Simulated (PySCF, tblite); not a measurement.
# C2H7BO2, a small molecule taken as a stand-in for a surface group (boric unit): NMR shifts, core binding energies, electronic excitations and spin-spin couplings, part 2 of 2

tblite 0.8.0 and PySCF 2.14.0. Atoms count from 0, parts from 1.

## 7. Indirect couplings: B3LYP/pcJ-1

Job settings and geometry (Å):

```
{"job": {"kind": "j", "xc": "B3LYP", "basis": "pcJ-1"}, "charge": 0, "multiplicity": 1}
O      1.987213     0.926390     0.597203
B      1.024531     0.087640     0.101809
O      1.413405    -1.164004    -0.258988
C     -0.483734     0.519867    -0.087831
C     -1.466888    -0.628575    -0.279573
H      1.641796     1.789897     0.839304
H      2.357579    -1.292455    -0.112306
H     -0.513880     1.191995    -0.967550
H     -0.792512     1.158213     0.760658
H     -1.189464    -1.244092    -1.148340
H     -2.497202    -0.271869    -0.433759
H     -1.473868    -1.299048     0.593690
```

Method: B3LYP/pcJ-1 indirect spin-spin coupling, non-relativistic, gas phase.

The program printed:

```text
coarse grid: 9776 points
cycle   1  E = -255.6389569205  dE =  4.648e-01  |g| = 9.835e-01  |ddm| = 2.551e+00
cycle   2  E = -255.4353873962  dE =  2.036e-01  |g| = 1.462e+00  |ddm| = 1.545e+00
cycle   3  E = -255.8134451081  dE = -3.781e-01  |g| = 9.278e-02  |ddm| = 9.765e-01
cycle   4  E = -255.8147170345  dE = -1.272e-03  |g| = 5.206e-02  |ddm| = 9.130e-02
cycle   5  E = -255.8153077154  dE = -5.907e-04  |g| = 7.719e-03  |ddm| = 3.570e-02
cycle   6  E = -255.8153151599  dE = -7.445e-06  |g| = 4.176e-03  |ddm| = 6.483e-03
cycle   7  E = -255.8153181469  dE = -2.987e-06  |g| = 6.564e-04  |ddm| = 2.622e-03
final grid: 93648 points
cycle   8  E = -255.8688005455  dE = -1.441e-04  |g| = 5.604e-03  |ddm| = 1.690e-02
cycle   9  E = -255.8687968035  dE =  3.742e-06  |g| = 6.556e-03  |ddm| = 8.113e-03
cycle  10  E = -255.8688072971  dE = -1.049e-05  |g| = 3.896e-04  |ddm| = 4.768e-03
cycle  11  E = -255.8688073171  dE = -2.002e-08  |g| = 2.435e-04  |ddm| = 3.544e-04
cycle  12  E = -255.8688073268  dE = -9.718e-09  |g| = 4.483e-05  |ddm| = 1.544e-04
cycle  13  E = -255.8688073272  dE = -3.169e-10  |g| = 9.111e-06  |ddm| = 2.938e-05
converged SCF energy = -255.8688073272

Indirect spin-spin couplings (Hz)
  i      j    bonds     total        FC       PSO       DSO        SD
  0 O    1 B    1     -7.573   -12.670     5.389    -0.134    -0.158
  0 O    2 O    2     -1.728    -0.384    -1.756    -0.014     0.425
  0 O    3 C    2      0.740    -0.008     0.750     0.013    -0.016
  0 O    4 C    3      0.006    -0.018    -0.021     0.038     0.006
  0 O    5 H    1    -85.094   -71.830   -12.469    -0.309    -0.486
  0 O    6 H    3     -1.236    -1.983     0.624    -0.077     0.200
  0 O    7 H    3     -0.243    -0.285    -0.032     0.084    -0.009
  0 O    8 H    3     -0.052    -0.182     0.049     0.033     0.048
  0 O   10 H    4     -0.229    -0.186    -0.199     0.171    -0.015
  1 B    2 O    1     -6.171   -11.225     5.432    -0.136    -0.242
  1 B    3 C    1     70.778    71.357    -1.378     0.330     0.469
  1 B    4 C    2     -1.995    -1.930    -0.073     0.039    -0.031
  1 B    5 H    2     -1.886    -0.529    -0.481    -0.809    -0.067
  1 B    6 H    2     -5.586    -4.221    -0.458    -0.810    -0.097
  1 B    7 H    2     -6.901    -7.090    -0.135     0.165     0.159
  1 B    8 H    2     -6.032    -6.009    -0.206     0.090     0.093
  1 B    9 H    3      2.145     2.274    -0.216     0.103    -0.017
  1 B   10 H    3     10.391    10.363     0.422    -0.407     0.014
  1 B   11 H    3      2.056     2.098    -0.159     0.130    -0.012
  2 O    3 C    2    -12.251   -12.539     0.281    -0.000     0.006
  2 O    4 C    3     -2.010    -2.058     0.059    -0.014     0.004
  2 O    5 H    3     -1.566    -1.985    -0.102     0.453     0.067
  2 O    6 H    1    -78.899   -66.019   -12.188    -0.327    -0.365
  2 O    7 H    3     -0.258    -0.265    -0.099     0.126    -0.020
  2 O    8 H    3     -3.077    -3.135    -0.148     0.209    -0.004
  2 O    9 H    4     -0.222    -0.310     0.190    -0.145     0.043
  3 C    4 C    1     37.108    35.909    -0.078     0.166     1.111
  3 C    5 H    3      1.147     1.276    -0.160     0.121    -0.089
  3 C    6 H    3      6.381     6.452     0.541    -0.637     0.025
  3 C    7 H    1    117.315   114.782     1.589     0.798     0.145
  3 C    8 H    1    120.530   118.021     1.555     0.800     0.154
  3 C    9 H    2     -3.132    -3.299     0.280    -0.181     0.068
  3 C   10 H    2     -3.743    -3.817     0.265    -0.237     0.046
  3 C   11 H    2     -2.425    -2.558     0.260    -0.189     0.062
  4 C    6 H    4      0.618     0.648     0.505    -0.510    -0.025
  4 C    7 H    2     -4.813    -4.945     0.273    -0.209     0.068
  4 C    8 H    2     -3.633    -3.765     0.286    -0.219     0.066
  4 C    9 H    1    134.776   132.873     1.116     0.607     0.180
  4 C   10 H    1    132.513   130.522     1.256     0.563     0.172
  4 C   11 H    1    132.794   130.826     1.198     0.600     0.169
  5 H    6 H    4     -0.610    -0.276     2.851    -3.185         -
  5 H    7 H    4     -0.494    -0.411    -0.441     0.358         -
  5 H    8 H    4     -0.445    -0.443    -1.654     1.653         -
  5 H   10 H    5      0.213     0.274     0.810    -0.872         -
  6 H    7 H    4     -0.602    -0.441     1.943    -2.104         -
  6 H    8 H    4      0.893     1.071     2.002    -2.179         -
  6 H   10 H    5     -0.227    -0.118     1.869    -1.978         -
  7 H    8 H    2    -18.559   -18.795     2.086    -1.850         -
  7 H    9 H    3      4.160     4.258     0.440    -0.538         -
  7 H   10 H    3      5.080     5.202     0.425    -0.546         -
  7 H   11 H    3     17.871    17.954     2.699    -2.782         -
```

Wall time 58 s (1 thread of Arm Neoverse V1, shared host); peak memory 0.88 GiB.

A choice of the couplings up to four bonds, sorted by the number of bonds; isotopes 11B, 13C, 1H, 17O:

| pair | bonds | J (Hz) | Fermi contact (Hz) | dihedral (°) |
| --- | --- | --- | --- | --- |
| C4–H9 | 1 | 134.8 | 132.9 | – |
| C4–H11 | 1 | 132.8 | 130.8 | – |
| C4–H10 | 1 | 132.5 | 130.5 | – |
| C3–H8 | 1 | 120.5 | 118.0 | – |
| C3–H7 | 1 | 117.3 | 114.8 | – |
| O0–H5 | 1 | -85.1 | -71.8 | – |
| O2–H6 | 1 | -78.9 | -66.0 | – |
| B1–C3 | 1 | 70.8 | 71.4 | – |
| C3–C4 | 1 | 37.1 | 35.9 | – |
| H7–H8 | 2 | -18.6 | -18.8 | – |
| O2–C3 | 2 | -12.3 | -12.5 | – |
| B1–H7 | 2 | -6.9 | -7.1 | – |
| B1–H8 | 2 | -6.0 | -6.0 | – |
| B1–H6 | 2 | -5.6 | -4.2 | – |
| C4–H7 | 2 | -4.8 | -4.9 | – |
| C3–H10 | 2 | -3.7 | -3.8 | – |
| C4–H8 | 2 | -3.6 | -3.8 | – |
| C3–H9 | 2 | -3.1 | -3.3 | – |
| H7–H11 | 3 | 17.9 | 18.0 | -179 |
| B1–H10 | 3 | 10.4 | 10.4 | -178 |
| C3–H6 | 3 | 6.4 | 6.5 | 179 |
| H7–H10 | 3 | 5.1 | 5.2 | -58 |
| H7–H9 | 3 | 4.2 | 4.3 | 63 |
| O2–H8 | 3 | -3.1 | -3.1 | 143 |
| B1–H9 | 3 | 2.1 | 2.3 | -58 |
| B1–H11 | 3 | 2.1 | 2.1 | 61 |
| O2–C4 | 3 | -2.0 | -2.1 | 17 |

The spin-dipole term was solved for some atoms only; pairs without it lack that part.

Quadrupole couplings from the field gradients of the same density:

| atom | isotope | eQq/h (MHz) | η |
| --- | --- | --- | --- |
| O0 | 17O | -8.409 | 0.24 |
| O2 | 17O | -8.259 | 0.16 |
| B1 | 11B | 3.222 | 0.47 |

## 8. Results

The summary covers parts 1 to 2.

```
                                        quantity                                         value
                                     point group                                            C1
            rotational constants (main isotopes)                          8.70, 3.48, 2.59 GHz
     $^{13}$C shifts against TMS (PBE0/pcSseg-2)                                 10.1, 9.8 ppm
      $^{1}$H shifts against TMS (PBE0/pcSseg-2)  3.55, 3.35, 1.20, 0.90, 0.89, 0.80, 0.55 ppm
     $^{17}$O shifts against H2O (PBE0/pcSseg-2)                              124.0, 114.9 ppm
$^{11}$B shifts against BF3·OEt2 (PBE0/pcSseg-2)                                      32.0 ppm
                O1s binding energies, SCAN/pcX-2                       O0 539.10, O2 538.96 eV
                C1s binding energies, SCAN/pcX-2                       C4 290.43, C3 290.20 eV
                B1s binding energies, SCAN/pcX-2                                  B1 197.15 eV
            lowest singlet (CAM-B3LYP/def2-SVPD)                   7.84 eV (158 nm), f = 0.026
                                  lowest triplet                                       7.66 eV
               vertical ionisation energy (ΔSCF)                                      11.17 eV
     largest coupling of the table (B3LYP/pcJ-1)                  $^{1}J$(C,H) C4–H9, 134.8 Hz
```

What this shows: The start of the PBE0/def2-SVP relaxation was shaken at random by about 0.01 Å, so part of the energy gained, and of the first lengths quoted, undoes that. Relaxing lowered the energy by 0.108 eV in 8 steps; the close pair that moved most is C3–C4, from 1.561 to 1.524 Å (PBE0/def2-SVP). Hydrogens of an XH3 group are listed apart at this fixed geometry; free rotation makes them one line at their mean. At SCAN/pcX-2: The O1s levels kept as sound span 0.13 eV, from O2 (oxygen bonded to B, H) up to O0 (oxygen bonded to B, H). At SCAN/pcX-2: C4 (carbon bonded to C, 3 H) binds its C1s electron 0.23 eV more tightly than C3 (carbon bonded to C, B, 2 H). The lowest singlet, at 7.84 eV, is HOMO→LUMO 0.91 and is weak. The lowest triplet lies 0.18 eV below the lowest singlet (triplets in Tamm-Dancoff, singlets in full TDDFT). ΔSCF puts the ionisation energy at 11.17 eV, 1.00 eV above −ε(HOMO). Of the pairs tabulated at B3LYP/pcJ-1, C4–H9 couples most strongly (134.8 Hz; Fermi contact 132.9 Hz). Couplings across rotatable bonds belong to this one conformer; where others are populated, the observed values are averages. A capped cluster stands for the solid here, so long-range fields and strain are missing, and bands or shifts of the capping hydrogens have no counterpart in it.
